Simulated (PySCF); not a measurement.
# C₆H₉N₃: a tour of settings, part 3 of 3

PySCF 2.14.0. Atoms count from 0. The steps go on from the part before.

## Step 6: Spin-spin couplings: BLYP/pcseg-1

Job settings and geometry (Å):

```
{"job": {"kind": "j", "xc": "BLYP", "basis": "pcseg-1", "scf": {"guess": "vsap", "damp": 0.1}}, "charge": 0, "multiplicity": 1}
C     -2.075348    -1.194115    -0.842417
C     -1.492679     0.096640    -0.400233
N     -2.182742     1.226779    -0.356904
N     -1.327878     2.126156     0.079830
N     -0.117304     1.674476     0.330082
C     -0.175197     0.380113     0.037160
C      0.958354    -0.536172     0.163415
C      2.346454    -0.035144    -0.140451
C      1.958344    -0.323750     1.269838
H     -3.114187    -1.043861    -1.121537
H     -1.526749    -1.583760    -1.699271
H     -2.023247    -1.929068    -0.039654
H     -1.581964     3.092257     0.212555
H      0.721682    -1.557061    -0.109622
H      3.027908    -0.705951    -0.641302
H      2.438386     0.998732    -0.433786
H      1.788445     0.516050     1.924968
H      2.368962    -1.196002     1.755673
```

Method: BLYP/pcseg-1 indirect spin-spin coupling, non-relativistic, gas phase.

Log:

```text
damping 0.10 in the first 6 cycles
final grid: 148576 points
cycle   1  E = -390.4597623611  dE =  5.886e+00  |g| = 4.813e+00  |ddm| = 2.108e+01
cycle   2  E = -354.6451726276  dE =  3.581e+01  |g| = 1.107e+01  |ddm| = 2.338e+01
cycle   3  E = -249.7096213323  dE =  1.049e+02  |g| = 1.273e+01  |ddm| = 1.279e+02
cycle   4  E = -180.1033279560  dE =  6.961e+01  |g| = 1.770e+01  |ddm| = 1.288e+02
cycle   5  E = -57.9850983017  dE =  1.221e+02  |g| = 1.914e+01  |ddm| = 4.659e+01
cycle   6  E = 88.0210461832  dE =  1.460e+02  |g| = 2.202e+01  |ddm| = 7.347e+01
cycle   7  E = -30.7360225984  dE = -1.188e+02  |g| = 1.882e+01  |ddm| = 8.082e+01
cycle   8  E = -321.3790182687  dE = -2.906e+02  |g| = 1.100e+01  |ddm| = 1.097e+02
cycle   9  E = -334.6183383681  dE = -1.324e+01  |g| = 1.062e+01  |ddm| = 1.089e+02
cycle  10  E = -364.7463255199  dE = -3.013e+01  |g| = 8.985e+00  |ddm| = 4.672e+01
cycle  11  E = -382.6756136799  dE = -1.793e+01  |g| = 5.119e+00  |ddm| = 2.219e+01
cycle  12  E = -371.3103352569  dE =  1.137e+01  |g| = 7.732e+00  |ddm| = 4.104e+01
cycle  13  E = -397.5503050122  dE = -2.624e+01  |g| = 1.332e+00  |ddm| = 3.801e+01
cycle  14  E = -397.6399453648  dE = -8.964e-02  |g| = 1.163e+00  |ddm| = 1.871e+00
cycle  15  E = -397.9242831975  dE = -2.843e-01  |g| = 6.038e-01  |ddm| = 1.681e+00
cycle  16  E = -398.0061416682  dE = -8.186e-02  |g| = 2.622e-01  |ddm| = 1.041e+00
cycle  17  E = -398.0191907035  dE = -1.305e-02  |g| = 1.535e-01  |ddm| = 4.819e-01
cycle  18  E = -398.0241692105  dE = -4.979e-03  |g| = 5.209e-02  |ddm| = 1.812e-01
cycle  19  E = -398.0247292796  dE = -5.601e-04  |g| = 2.147e-02  |ddm| = 7.336e-02
cycle  20  E = -398.0248314446  dE = -1.022e-04  |g| = 4.515e-03  |ddm| = 2.412e-02
cycle  21  E = -398.0248360408  dE = -4.596e-06  |g| = 1.480e-03  |ddm| = 6.534e-03
cycle  22  E = -398.0248364649  dE = -4.241e-07  |g| = 6.331e-04  |ddm| = 1.854e-03
cycle  23  E = -398.0248365482  dE = -8.330e-08  |g| = 1.630e-04  |ddm| = 6.990e-04
cycle  24  E = -398.0248365519  dE = -3.735e-09  |g| = 1.158e-04  |ddm| = 2.686e-04
cycle  25  E = -398.0248365545  dE = -2.518e-09  |g| = 3.987e-05  |ddm| = 1.133e-04
cycle  26  E = -398.0248365548  dE = -2.918e-10  |g| = 2.117e-05  |ddm| = 6.675e-05
converged SCF energy = -398.0248365548

Indirect spin-spin couplings (Hz)
  i      j    bonds     total        FC       PSO       DSO        SD
  0 C    9 H    1    144.865   143.378     0.783     0.703         -
  0 C   10 H    1    141.450   139.831     0.900     0.718         -
  0 C   11 H    1    141.450   139.832     0.900     0.718         -
  0 C   13 H    4      0.355     0.212    -0.155     0.299         -
  1 C    9 H    2     -4.816    -4.678    -0.178     0.040         -
  1 C   10 H    2     -3.873    -3.854    -0.089     0.071         -
  1 C   11 H    2     -3.956    -3.941    -0.085     0.070         -
  1 C   12 H    3      6.441     6.843     0.422    -0.824         -
  1 C   13 H    3      1.366     1.478    -0.350     0.238         -
  2 N    9 H    3     -1.833    -1.984     0.243    -0.092         -
  2 N   10 H    3     -2.196    -2.326     0.010     0.120         -
  2 N   11 H    3     -2.115    -2.245     0.012     0.117         -
  2 N   12 H    2     -9.983   -10.910     0.670     0.257         -
  3 N    9 H    4      0.329     0.266    -0.065     0.129         -
  3 N   10 H    4     -0.320    -0.383    -0.075     0.138         -
  3 N   11 H    4     -0.325    -0.387    -0.075     0.138         -
  3 N   12 H    1   -113.975  -112.310    -1.161    -0.504         -
  4 N   10 H    4      0.293     0.224    -0.050     0.120         -
  4 N   11 H    4      0.299     0.229    -0.050     0.120         -
  4 N   12 H    2    -10.442   -11.329     0.639     0.248         -
  4 N   13 H    3     -2.318    -2.476    -0.013     0.172         -
  5 C    9 H    3      4.284     4.403     0.225    -0.345         -
  5 C   10 H    3      1.364     1.453    -0.177     0.089         -
  5 C   11 H    3      1.362     1.450    -0.169     0.081         -
  5 C   12 H    3      6.273     6.685     0.387    -0.799         -
  5 C   13 H    2      2.731     2.981    -0.364     0.113         -
  5 C   14 H    3      2.012     2.135     0.150    -0.273         -
  5 C   15 H    3      4.168     4.177    -0.250     0.242         -
  5 C   16 H    3      4.156     4.170    -0.253     0.239         -
  5 C   17 H    3      1.996     2.119     0.150    -0.274         -
  6 C   13 H    1    164.408   162.712     0.507     1.189         -
  6 C   14 H    2     -0.276    -0.335     0.278    -0.219         -
  6 C   15 H    2     -1.088    -1.181     0.269    -0.176         -
  6 C   16 H    2     -1.108    -1.201     0.268    -0.175         -
  6 C   17 H    2     -0.265    -0.322     0.277    -0.220         -
  7 C   10 H    5      0.288     0.303     0.015    -0.030         -
  7 C   11 H    5      0.175     0.230     0.092    -0.147         -
  7 C   12 H    5     -0.266    -0.201     0.204    -0.269         -
  7 C   13 H    2     -1.013    -1.062     0.298    -0.249         -
  7 C   14 H    1    165.740   164.328     0.564     0.849         -
  7 C   15 H    1    170.744   169.475     0.369     0.900         -
  7 C   16 H    2     -1.013    -0.958     0.241    -0.295         -
  7 C   17 H    2     -1.414    -1.350     0.282    -0.347         -
  8 C   10 H    5      0.157     0.212     0.090    -0.145         -
  8 C   11 H    5      0.285     0.303     0.019    -0.037         -
  8 C   12 H    5     -0.258    -0.193     0.204    -0.269         -
  8 C   13 H    2     -1.041    -1.089     0.296    -0.248         -
  8 C   14 H    2     -1.419    -1.355     0.283    -0.347         -
  8 C   15 H    2     -1.002    -0.948     0.242    -0.295         -
  8 C   16 H    1    170.732   169.462     0.370     0.900         -
  8 C   17 H    1    165.838   164.424     0.565     0.849         -
  9 H   10 H    2    -10.722   -10.207     2.036    -2.551         -
  9 H   11 H    2    -10.775   -10.263     2.036    -2.549         -
  9 H   12 H    5     -0.288     0.173     0.912    -1.372         -
  9 H   13 H    5     -0.191     0.055     0.593    -0.838         -
  9 H   14 H    6     -0.211     0.051     0.570    -0.832         -
  9 H   15 H    6     -0.261     0.033     0.606    -0.901         -
  9 H   16 H    6     -0.263     0.034     0.615    -0.913         -
  9 H   17 H    6     -0.217     0.048     0.576    -0.841         -
 10 H   11 H    2    -12.043   -11.639     2.025    -2.428         -
 10 H   12 H    5     -0.849    -0.274     1.082    -1.657         -
 10 H   13 H    5      0.544    -0.003    -1.156     1.703         -
 10 H   15 H    6     -0.162    -0.027     0.226    -0.361         -
 10 H   16 H    6     -0.279    -0.006     0.571    -0.844         -
 11 H   12 H    5     -0.870    -0.297     1.079    -1.651         -
 11 H   13 H    5      0.540     0.006    -1.130     1.665         -
 11 H   15 H    6     -0.282    -0.008     0.573    -0.847         -
 11 H   16 H    6     -0.169    -0.027     0.241    -0.382         -
 12 H   14 H    6     -0.380     0.009     0.814    -1.203         -
 12 H   15 H    6     -0.164     0.026     0.386    -0.575         -
 12 H   16 H    6     -0.163     0.026     0.386    -0.574         -
 12 H   17 H    6     -0.382     0.007     0.813    -1.202         -
 13 H   14 H    3      6.515     6.462     0.157    -0.103         -
 13 H   15 H    3      2.740     3.566     1.735    -2.561         -
 13 H   16 H    3      2.749     3.576     1.733    -2.560         -
 13 H   17 H    3      6.532     6.478     0.156    -0.103         -
 14 H   15 H    2     -4.123    -3.428     2.197    -2.892         -
 14 H   16 H    3      3.943     4.845     1.835    -2.737         -
 14 H   17 H    3      6.933     7.002     0.373    -0.442         -
 15 H   16 H    3      7.046     6.993     0.144    -0.091         -
 15 H   17 H    3      3.944     4.846     1.834    -2.736         -
 16 H   17 H    2     -4.139    -3.445     2.197    -2.891         -
```

Run time: 57 s. Hardware: 1 thread of Arm Neoverse V1, shared host; peak memory 0.8 GiB.

This basis has no tight s functions, so the Fermi-contact terms are rough.

This run: J(C7,H15) 170.7 Hz, J(C7,H14) 165.8 Hz, J(C6,H13) 164.4 Hz (means over like pairs).

## Step 7: Run by run: spin-spin couplings

Couplings (Hz), each a mean over the pairs like the one named, with basis size and wall time:

| run | C7–H15 | C7–H14 | C6–H13 | C0–H9 | N3–H12 | H9–H10 | N4–H12 | functions | time |
| --- | --- | --- | --- | --- | --- | --- | --- | --- | --- |
| revPBE/6-311G** | 148.1 | 142.7 | 142.4 | 114.3 | -107.9 | -12.6 | -11.3 | 216 | 51 s |
| BP86/3-21G | 117.4 | 112.5 | 114.4 | 97.9 | -81.0 | -13.2 | -8.1 | 99 | 24 s |
| LC-wPBE/pcSseg-1 | 164.4 | 160.6 | 157.2 | 137.4 | -110.2 | -15.6 | -9.2 | 198 | 54 s |
| BLYP/pcseg-1 | 170.7 | 165.8 | 164.4 | 142.6 | -114.0 | -11.2 | -10.4 | 171 | 57 s |

## Step 8: Summary of results

What follows sums up all 3 parts.

| quantity | value |
| --- | --- |
| 13C shifts against TMS (OPBE/pcSseg-1, water, means over atoms taken as alike) | 145.9, 139.3, 15.2, 13.2, 10.9 ppm |
| 1H shifts against TMS (OPBE/pcSseg-1, water, means over atoms taken as alike) | 10.85, 2.61, 2.17, 1.24, 0.89 ppm |
| shieldings of N (OPBE/pcSseg-1, water) | N2 -56.3, N4 -48.7, N3 26.0 ppm |
| largest coupling of the table (revPBE/6-311G**) | 1J(C,H) C7–H15, 148.1 Hz (mean over like pairs) |
| range of J(C7,H15), mean over like pairs | 117.4 to 170.7 Hz |

**Reading.** Single values in the summary come from the first sound run of each kind (OPBE/pcSseg-1; revPBE/6-311G**), which need not be the best level. At OPBE/pcSseg-1: The largest span, 421 ppm, is at N4, where the paramagnetic term is -377 ppm. NICS(1)zz of -31 ppm above the planar ring from C1 marks a diatropic (aromatic) ring current. Of the pairs tabulated at revPBE/6-311G**, C7–H15 (mean over like pairs) couples most strongly (148.1 Hz; Fermi contact 146.6 Hz). Couplings across rotatable bonds belong to this one conformer; where others are populated, the observed values are averages. The coupling C7–H15, as a mean over pairs of its kind, runs from 117.4 Hz (BP86/3-21G) to 170.7 Hz (BLYP/pcseg-1). Couplings from bases without tight functions are rough.
